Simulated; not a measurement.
# LuFe2Ge2 (I4/mmm): equation of state

How stiff is LuFe2Ge2 (I4/mmm)? Energies and pressures are computed at volumes on both sides of the relaxed cell and fitted.

Computed with an electronic-structure code (DFT PBE, scalar-relativistic, plane waves, PAW, unless a step's input says otherwise).

These runs use a low cutoff (300 eV) and a coarse mesh on purpose, to show what cheap settings give: their numbers aren't properties of the material.

## Step 1: The system as given

Symmetry: I4/mmm, No. 139, tetragonal system. The conventional cell has a = 3.920 Å, b = 3.920 Å, c = 10.249 Å, α = 90.00°, β = 90.00°, γ = 90.00°. Around Lu (site symmetry 4/mmm) lie 8 Ge at 3.05 Å and 8 Fe at 3.23 Å. Around Fe (site symmetry -4m2) lie 4 Ge at 2.35 Å. Around Ge (site symmetry 4mm) lie 4 Fe at 2.35 Å and 1 Ge at 2.54 Å.

As a file:

```xyz
5
Lattice="-1.9602 1.9602 5.1243 1.9602 -1.9602 5.1243 1.9602 1.9602 -5.1243" Properties=species:S:1:pos:R:3 pbc="T T T"
Lu    0.0000    0.0000    0.0000
Fe    0.0000    1.9602    2.5622
Fe    1.9602    0.0000    2.5622
Ge    0.0000    0.0000    3.8533
Ge    0.0000    0.0000    6.3954
```

An earlier run at PBE left this cell at 15.752 Å³/atom and 0.00 GPa (6×6×6 mesh).

Volume factors to run: 0.980, 1.020, 0.960, 1.040.

## Step 2: At 0.980 of the relaxed volume

input.yaml reads:

```yaml
crystal:
  lattice:
    - [-1.9470369202, 1.9470369202, 5.0899463804]
    - [1.9470369202, -1.9470369202, 5.0899463804]
    - [1.9470369202, 1.9470369202, -5.0899463804]
  atoms:
    - { symbol: Lu, position: [0.0, 0.0, 0.0] }
    - { symbol: Fe, position: [0.75, 0.25, 0.5], spin: 1.14 }
    - { symbol: Fe, position: [0.25, 0.75, 0.5], spin: 1.14 }
    - { symbol: Ge, position: [0.3759813074, 0.3759813074, 0.0] }
    - { symbol: Ge, position: [0.6240186926, 0.6240186926, 0.0] }
basis:
  ecutwfc: 300
  ecutrho_ratio: 4
kpoints:
  mp_grid: { grid: [6, 6, 6] }
hamiltonian:
  xc: pbe
scf:
  occupations: { method: gaussian, width: 0.05 }
output:
  forces: true
  stress: true
  eigenvalues: true
  populations: true
magnetization:
  spin_polarized: true
relax:
  f_tol: 0.01
  max_steps: 40
  cell: { stress_tol: 0.1, fix: [volume] }
```

The run is started by

```bash
$ dft run input.yaml --threads 1 --pin off --max-ram 2560MiB --backend cpu --events-out ev --progress --plain --runs-dir out
```

Standard output:

```text
Warning: basis.ecutwfc = 300 eV is below the records' recommended 420 eV, and the density's cutoff is lower with it unless basis.ecutrho_ratio is high enough to keep the records' density cutoff: compare with a run at a higher cutoff
Warning: basis.ecutrho_ratio = 4 (ecutrho = 1200 eV) is below the records' recommended 1680 eV
Warning: RAYON_NUM_THREADS=1 ignored (pool sized by the plan → 1); use --threads N
basis.fft_grid_basis auto: the FFT boxes are laid along the combinations [[1, 0, 1], [0, 1, 1], [0, 0, 1]] of the cell's own vectors, 3.894, 3.894 and 5.787 Å long. The dense box has 24×24×36 points. Along the cell's own vectors, as sized, it would have 36×36×36, 2.25 times as many. Of the 16 symmetry operations that the crystal satisfies within crystal.symmetry.tolerance (time reversal apart; of a slab, those that keep its plane) the dense box along the cell's own vectors carries 16, and the one as laid loses 12 of those. basis.fft_grid_basis: typed keeps the cell's own vectors: state it where this run's energies or levels are differenced outside the engine with another run's, or held beside a run that keeps those vectors.
Lu: projections on atomic orbitals take those of the free atom [Kr 4d10] 4f14 5s2 5p6 5d1 6s2, of charge +0.00 (hamiltonian.pseudopotentials.projection_atoms); the dataset's partial waves leave at most 5.1e-5 of an orbital's norm unspanned inside its sphere
Engine: dft, aarch64-unknown-linux-gnu
Pseudopotentials: kind: paw
Pseudopotential: Lu, paw, valence charge 25, recommended cutoff 420 eV (normal), Lu.paw
Pseudopotential: Fe, paw, valence charge 16, recommended cutoff 420 eV (normal), Fe.paw
Pseudopotential: Ge, paw, valence charge 14, recommended cutoff 420 eV (normal), Ge.paw
Functional definition: PBE
  parameter kappa = 0.804
  parameter beta = 0.06672455060314922
  exchange = pbe_x(kappa = kappa, mu = beta*pi^2/3)
  correlation = pbe_c(beta = beta)
Crystal: 5 atoms, lattice volume = 77.183 Å³
Basis set: ecut = 300 eV, 907 PW (Γ), FFT grids on a1+a3, a2+a3, a3, exchange–correlation on 48×48×72 points (8 copies of the dense FFT grid, shifted against one another)
Bands: 53, of which v1, the nominal top of the filled ones, is band 43 counted from 1 (42 counted from 0)
Symmetry: 16 space group operations
Space group: I4/mmm (ITA 139), of the structure as read, at distance tolerance 4.3e-5 Å
Magnetic group: BNS 139.531 (UNI 1191), of the structure as read, at distance tolerance 4.3e-5 Å
k-points: 30 of 216
Non-local potential: Lu, projectors of the file, l = 0: 3, l = 1: 2, l = 2: 2, l = 3: 3
Non-local potential: Fe, projectors of the file, l = 0: 3, l = 1: 2, l = 2: 3, l = 3: 1
Non-local potential: Ge, projectors of the file, l = 0: 2, l = 1: 2, l = 2: 3, l = 3: 1
PAW form: soft (Blöchl's): semilocal exchange-correlation on the pseudo side does not see the compensation charge
PAW one-centre angular grid: Lu, 590 points (default); XC on 64 Gauss nodes
PAW one-centre angular grid: Fe, 590 points (default); XC on 64 Gauss nodes
PAW one-centre angular grid: Ge, 590 points (default); XC on 64 Gauss nodes
Initial density: superposition of atomic densities (chi_scale 0.1, normalization cell, long waves kept (reshape's long-wave potential 0.00 eV rms))
Starting moments: Σ|m| = 2.28 μB on 2 of 5 sites
Initial wavefunctions: pseudopotential atomic-orbital guess
Functional: x = pbe(κ = 0.804, μ = 0.2195149727645171), c = pbe(β = 0.06672455060314922)
SCF iter   1: F=—  HF=-32285.231284 eV  |F-HF|=—  |Δ(HF+E_count)|=         —  Δρ=6.42e-2 (↑5.49e-2 ↓6.42e-2)  dr2=8.31e0  dr2_m=9.32e-2  M=2.196 μB ∫|m|=2.469 μB  β_m=0.30  ethr=3.10e-3  ⟨swp⟩=4.8  Hψ=9345  notcnv=0  defer=10
Mixer restart at iter 1: flushing history
preconditioner: auto → Kerker (q_TF=auto, 2.773 Å⁻¹)  [metal: Δε(μ)=0.025 eV  Ē_g=15.259 eV  σ=0.050 eV  W_gap=0.27  n_scr=32 (ndim 8)  ℏωp=34.6 eV  f_vac=0.000  D(μ)=5.51/eV (n_scr^D=60)]
spin=Collinear: Kerker preconditioning applied to the charge; magnetization (m = ρ↑ − ρ↓) channel mixes plain (no charge-response kernel on spin).
SCF iter   2: F=—  HF=-32282.157390 eV  |F-HF|=—  |Δ(HF+E_count)|=    3.07e0  Δρ=1.76e-2 (↑1.73e-2 ↓1.76e-2)  dr2=5.27e-1  dr2_m=6.19e-2  M=2.127 μB ∫|m|=2.464 μB  β_m=0.32  ethr=3.10e-3  ⟨swp⟩=2.2  Hψ=6414  notcnv=0  defer=254
SCF iter   3: F=—  HF=-32282.734101 eV  |F-HF|=—  |Δ(HF+E_count)|=   5.77e-1  Δρ=1.60e-2 (↑1.60e-2 ↓1.31e-2)  dr2=5.95e-1  dr2_m=2.67e-2  M=2.058 μB ∫|m|=2.431 μB  β_m=0.66  ethr=6.20e-4  ⟨swp⟩=2.0  Hψ=4027  notcnv=0  defer=254
SCF iter   4: F=—  HF=-32284.227104 eV  |F-HF|=—  |Δ(HF+E_count)|=    1.49e0  Δρ=1.25e-2 (↑7.97e-3 ↓1.25e-2)  dr2=7.20e-1  dr2_m=4.93e-3  M=1.928 μB ∫|m|=2.328 μB  β_m=0.83  ethr=6.20e-4  ⟨swp⟩=2.9  Hψ=6152  notcnv=0  defer=255
SCF iter   5: F=—  HF=-32284.260513 eV  |F-HF|=—  |Δ(HF+E_count)|=   3.34e-2  Δρ=3.91e-3 (↑3.87e-3 ↓3.91e-3)  dr2=6.04e-2  dr2_m=1.02e-3  M=1.882 μB ∫|m|=2.258 μB  β_m=0.68  ethr=6.20e-4  ⟨swp⟩=2.4  Hψ=5176  notcnv=0  defer=248
SCF iter   6: F=—  HF=-32284.208931 eV  |F-HF|=—  |Δ(HF+E_count)|=         —  Δρ=5.41e-3 (↑5.41e-3 ↓1.78e-3)  dr2=2.80e-2  dr2_m=3.15e-3  M=1.816 μB ∫|m|=2.179 μB  β_m=0.68  ethr=7.11e-5  ⟨swp⟩=3.0  Hψ=6830  notcnv=0  defer=248
Mixer restart at iter 6: flushing history
SCF iter   7: F=—  HF=-32284.219679 eV  |F-HF|=—  |Δ(HF+E_count)|=   1.07e-2  Δρ=1.83e-3 (↑1.83e-3 ↓1.59e-3)  dr2=5.00e-3  dr2_m=7.95e-5  M=1.840 μB ∫|m|=2.199 μB  β_m=0.57  ethr=3.30e-5  ⟨swp⟩=2.4  Hψ=6076  notcnv=0  defer=248
SCF iter   8: F=—  HF=-32284.213234 eV  |F-HF|=—  |Δ(HF+E_count)|=   6.45e-3  Δρ=8.36e-4 (↑7.84e-4 ↓8.36e-4)  dr2=1.97e-3  dr2_m=3.06e-5  M=1.841 μB ∫|m|=2.200 μB  β_m=0.58  ethr=5.89e-6  ⟨swp⟩=3.0  Hψ=6854  notcnv=0  defer=242
SCF iter   9: F=—  HF=-32284.213732 eV  |F-HF|=—  |Δ(HF+E_count)|=   4.98e-4  Δρ=9.47e-4 (↑3.10e-4 ↓9.47e-4)  dr2=9.26e-4  dr2_m=1.63e-4  M=1.855 μB ∫|m|=2.213 μB  β_m=0.79  ethr=2.32e-6  ⟨swp⟩=2.0  Hψ=5600  notcnv=0  defer=242
SCF iter  10: F=—  HF=-32284.213916 eV  |F-HF|=—  |Δ(HF+E_count)|=   1.85e-4  Δρ=7.38e-4 (↑7.38e-4 ↓3.00e-4)  dr2=1.20e-4  dr2_m=1.50e-4  M=1.866 μB ∫|m|=2.224 μB  β_m=0.89  ethr=1.09e-6  ⟨swp⟩=2.3  Hψ=5131  notcnv=0  defer=242
SCF iter  11: F=—  HF=-32284.213854 eV  |F-HF|=—  |Δ(HF+E_count)|=   6.19e-5  Δρ=2.34e-4 (↑2.34e-4 ↓1.49e-4)  dr2=1.33e-5  dr2_m=1.92e-5  M=1.870 μB ∫|m|=2.230 μB  β_m=0.74  ethr=1.41e-7  ⟨swp⟩=2.0  Hψ=5564  notcnv=0  defer=242
SCF iter  12: F=—  HF=-32284.213828 eV  |F-HF|=—  |Δ(HF+E_count)|=   2.62e-5  Δρ=5.01e-5 (↑5.01e-5 ↓4.90e-5)  dr2=8.57e-6  dr2_m=5.81e-8  M=1.871 μB ∫|m|=2.232 μB  β_m=0.73  ethr=1.56e-8  ⟨swp⟩=2.0  Hψ=5331  notcnv=0  defer=242
SCF iter  13: F=—  HF=-32284.213828 eV  |F-HF|=—  |Δ(HF+E_count)|=   6.52e-7  Δρ=3.83e-5 (↑3.83e-5 ↓2.36e-5)  dr2=3.26e-6  dr2_m=5.58e-8  M=1.871 μB ∫|m|=2.232 μB  β_m=0.83  ethr=1.01e-8  ⟨swp⟩=1.0  Hψ=3181  notcnv=0  defer=242
SCF iter  14: F=—  HF=-32284.213827 eV  |F-HF|=—  |Δ(HF+E_count)|=   2.72e-7  Δρ=1.05e-5 (↑1.05e-5 ↓7.76e-6)  dr2=4.38e-8  dr2_m=5.59e-8  M=1.872 μB ∫|m|=2.232 μB  β_m=0.91  ethr=3.83e-9  ⟨swp⟩=2.0  Hψ=3643  notcnv=0  defer=242
SCF iter  15: F=—  HF=-32284.213827 eV  |F-HF|=—  |Δ(HF+E_count)|=   3.60e-9  Δρ=5.04e-6 (↑2.89e-6 ↓5.04e-6)  dr2=3.55e-8  dr2_m=1.04e-9  M=1.872 μB ∫|m|=2.233 μB  β_m=0.96  ethr=5.16e-11  ⟨swp⟩=3.0  Hψ=5958  notcnv=0  defer=242
SCF iter  16: F=-32284.213827 eV  HF=-32284.213827 eV  |F-HF|=5.79e-8  |Δ(HF+E_count)|=   3.13e-9  Δρ=5.55e-6 (↑2.96e-6 ↓5.55e-6)  dr2=6.03e-8  dr2_m=1.32e-9  M=1.872 μB ∫|m|=2.233 μB  ethr=4.18e-11  ⟨swp⟩=7.5  Hψ=12076  notcnv=0
SCF 1 converged in 16 iterations: F = -32284.213827 eV  dr2 = 6.03e-8
relax step   1: F+E_penalty+E_count = -32284.21382717 eV  Δ(F+E_penalty+E_count) = +0.000e0 eV  max|allowed force component| = 5.928e-2 eV/Å  Δτ_max = 0.0000 Å  P = +2.517 GPa  Ω = 77.183 Å³  fix = [volume]  reactions: volume +2.517 GPa  (16 SCF iters, dr2 threshold 1.00e-7 eV, accepted)
[... from here on, the SCF cycles and remarks between the steps are left out ...]
relax step   2: F+E_penalty+E_count = -32284.21399055 eV  Δ(F+E_penalty+E_count) = -1.634e-4 eV  max|allowed force component| = 9.369e-5 eV/Å  Δτ_max = 0.0011 Å  P = +2.425 GPa  Ω = 77.183 Å³  energy of the carried Pulay correction = +1.013e-14 eV  fix = [volume]  reactions: volume +2.425 GPa  (8 SCF iters, dr2 threshold 5.00e-7 eV, accepted)
relax step   3: F+E_penalty+E_count = -32284.21417594 eV  Δ(F+E_penalty+E_count) = -1.854e-4 eV  max|allowed force component| = 1.601e-2 eV/Å  Δτ_max = 0.0003 Å  P = +2.464 GPa  Ω = 77.183 Å³  energy of the carried Pulay correction = -1.688e-15 eV  fix = [volume]  reactions: volume +2.464 GPa  (9 SCF iters, dr2 threshold 3.30e-7 eV, accepted)
relax step   4: F+E_penalty+E_count = -32284.21420053 eV  Δ(F+E_penalty+E_count) = -2.459e-5 eV  max|allowed force component| = 1.532e-4 eV/Å  Δτ_max = 0.0014 Å  P = +2.463 GPa  Ω = 77.183 Å³  fix = [volume]  reactions: volume +2.463 GPa  (10 SCF iters, dr2 threshold 1.60e-8 eV, accepted)
relax step   5: F+E_penalty+E_count = -32284.21498517 eV  Δ(F+E_penalty+E_count) = -7.846e-4 eV  max|allowed force component| = 1.058e-3 eV/Å  Δτ_max = 0.0000 Å  P = +2.469 GPa  Ω = 77.183 Å³  fix = [volume]  reactions: volume +2.469 GPa  stress off target by 1.16e-1 GPa on what of the cell is left free  SCF on the basis re-selected at this cell (its energy is not comparable with the rows above)  (8 SCF iters)
relax step   6: F+E_penalty+E_count = -32284.21488472 eV  Δ(F+E_penalty+E_count) = +1.005e-4 eV  max|allowed force component| = 2.011e-4 eV/Å  Δτ_max = 0.0006 Å  P = +2.479 GPa  Ω = 77.183 Å³  energy of the carried Pulay correction = -1.232e-4 eV  fix = [volume]  reactions: volume +2.479 GPa  (9 SCF iters, dr2 threshold 3.38e-8 eV, accepted)
relax step   7: F+E_penalty+E_count = -32284.21105588 eV  Δ(F+E_penalty+E_count) = +3.829e-3 eV  max|allowed force component| = 3.663e-4 eV/Å  Δτ_max = 0.0000 Å  P = +2.490 GPa  Ω = 77.183 Å³  fix = [volume]  reactions: volume +2.490 GPa  stress off target by 7.46e-2 GPa on what of the cell is left free  SCF on the basis re-selected at this cell (its energy is not comparable with the rows above)  (10 SCF iters)
basis re-selected at this cell: Δ(F+E_penalty+E_count) = +3.829e-3 eV, ΔP = +0.011 GPa vs the last step (what re-selecting the basis moved, of the pressure what is left beyond the Pulay correction that the steps carried, after the strain that the cell walked since its last selection, with what the two solves' SCF thresholds leave and, on support functions, any second-order correction that the steps lacked; it is no measure of the basis error at this ecutwfc). This SCF's stress stands 7.46e-2 GPa from its target on what of the cell is left free (relax.cell.stress_tol is 1.00e-1 GPa) and its largest allowed force component is 3.66e-4 eV/Å (relax.f_tol is 1.00e-2 eV/Å): within both
SCF converged after 10 iterations
Magnetization: 1.8976 μB (43.4488 up, 41.5512 down)
Absolute magnetization: 2.2647 μB (∫|ρ↑−ρ↓|, with the PAW one-centre terms)
Spin contamination: 0.0663 ħ² per cell (⟨S²⟩ above its minimum at these occupations)
Per-site moments (μB) at R_I (Å): [(-0.015568645970075167, 1.249170765605457), (0.9846221392502089, 0.9625282617801988), (0.9846221392502087, 0.9625282617801988), (-0.03206342942424052, 0.9625282617801988), (-0.03206342942424026, 0.9625282617801991)]
Free energy (F): -32284.211056 eV
Harris-Foulkes:  -32284.211056 eV  (|F-HF|=4.37e-11)
Internal energy: -32284.205616 eV  (E = F + TS)
E sigma→0 (E₀):  -32284.208336 eV
Entropy (-TS):   -0.005439 eV (-1.088 meV/atom)
Fermi energy:    16.237249 eV
--- Per-component energies (eV) ---
  E_band       = -519.801416
  E_kinetic    = 1355.907036
  E_local      = -14792.571572  (includes V_loc(G=0)·N_el)
  E_nonlocal   = 1877.332400
  E_hartree    = 6329.610362
  E_xc         = -609.442213
  E_vxc        = -697.124902  (∫ρ·V_xc dr)
  E_paw        = -14170.946889  (= ΣΔE_a)
  E_vpaw       = -922.558352  (= ΣTr[D̂ρ^β])
  E_aug_tail   = -0.006237  (compensation charges beyond the density's cutoff)
  E_ewald      = -12274.088504
  E_smearing   = -0.005439  (= −TS)
  E_closure    = -0.000000  (closes the sum)
  Σ components = -32284.211056   (vs F -32284.211056, Δ=0.00e0)
--- Forces (eV/Å), atoms counted from 1 ---
  atom   1  Lu     0.00000000     0.00000000    -0.00000000
  atom   2  Fe     0.00000000     0.00000000     0.00000000
  atom   3  Fe     0.00000000    -0.00000000     0.00000000
  atom   4  Ge    -0.00000000    -0.00000000    -0.00036627
  atom   5  Ge     0.00000000    -0.00000000     0.00036627
  max |Σ_I F_I| component: 8.24e-18 eV/Å
--- Stress (GPa, compression-positive) ---
        2.452659      -0.000000       0.000000
       -0.000000       2.452659      -0.000000
       -0.000000       0.000000       2.564487
  P = ⅓ Tr σ = 2.4899 GPa (24.899 kbar)
--- Band table (eV; the first three rows and the last of 60) ---
  k-point 0 ↑: bands = ["-71.0726", "-71.0563", "-39.9379", "-37.1913", "-37.1786", "-37.1321", "-37.1321", "-37.0507", "-37.0507", "-10.6476", "-10.6476", "-10.5485", "-8.1994", "-8.1231", "-8.1231", "-8.0720", "-8.0629", "-8.0629", "-8.0602", "-8.0484", "-8.0274", "-7.9946", "4.4689", "8.5092", "10.4064", "11.1694", "11.1694", "11.2046", "11.2254", "11.2345", "11.2345", "11.2706", "12.9338", "12.9338", "13.3657", "13.6802", "14.4807", "14.4807", "15.1659", "15.1859", "15.5591", "15.5591", "15.7045", "15.8422", "16.5100", "18.5564", "18.5564", "19.5425", "19.5683", "21.1090", "21.8788", "21.9038", "22.2159"]
[... 3 lines left out ...]
--- Relaxed structure (5 steps of the walk, 5 accepted, 2 SCFs on fresh bases) ---
  F+E_penalty+E_count = -32284.21105588 eV   max|allowed force component| = 3.663e-4 eV/Å   (the final SCF, on the basis selected at the relaxed cell)
  cell:  # Å, volume = 77.1830 Å³
    - [-1.9477637199000568, 1.9477637199000568, 5.0861485056756575]
    - [1.9477637199000568, -1.9477637199000568, 5.0861485056756575]
    - [1.9477637199000568, 1.9477637199000568, -5.0861485056756575]
  atoms:
    - { symbol: Lu, position: [-1.0650428231036708e-21, -1.0650428231036437e-21, 2.5192654418732784e-35] }
    - { symbol: Fe, position: [0.75, 0.25, 0.5] }
    - { symbol: Fe, position: [0.25, 0.75, 0.5] }
    - { symbol: Ge, position: [0.3763141377936832, 0.3763141377936832, -1.59201963098217e-35] }
    - { symbol: Ge, position: [0.6236858622063166, 0.6236858622063166, -1.11425080640663e-35] }
--- Löwdin populations: 5 sites ---
  site symbol       q [e]    m [muB]
     0     Lu     24.7252    -0.0302
     1     Fe     15.6113     1.0334
     2     Fe     15.6113     1.0334
     3     Ge     14.3391    -0.0646
     4     Ge     14.3391    -0.0646
  spilling = 0.004399 (of n_electrons = 85.000000)
```

It took 93 s on 1 thread of Arm Neoverse V1, shared host; peak memory 0.47 GiB.

Step by step:

```csv
step,energy from step 1 (meV/atom),largest force component (eV/Å),pressure (GPa),volume (Å³/atom)
1,0.0,0.059,2.52,15.437
2,0.0,0.000,2.42,15.437
3,-0.1,0.016,2.46,15.437
4,-0.1,0.000,2.46,15.437
5,-0.2,0.001,2.47,15.437
6,-0.2,0.000,2.48,15.437
7,0.6,0.000,2.49,15.437
```

Step 1 is the start. Step 5 repeats a cell on a basis chosen anew, so the energy can jump there without a move. Step 7 repeats the geometry before it on a plane-wave basis chosen anew for the final cell, which shifts the energy by +0.8 meV/atom.

In short: volume 15.437 Å³/atom, pressure 2.49 GPa, a metal on this mesh, moments in the atoms' spheres Fe 0.98 μB.

[end of part 1 of 4]
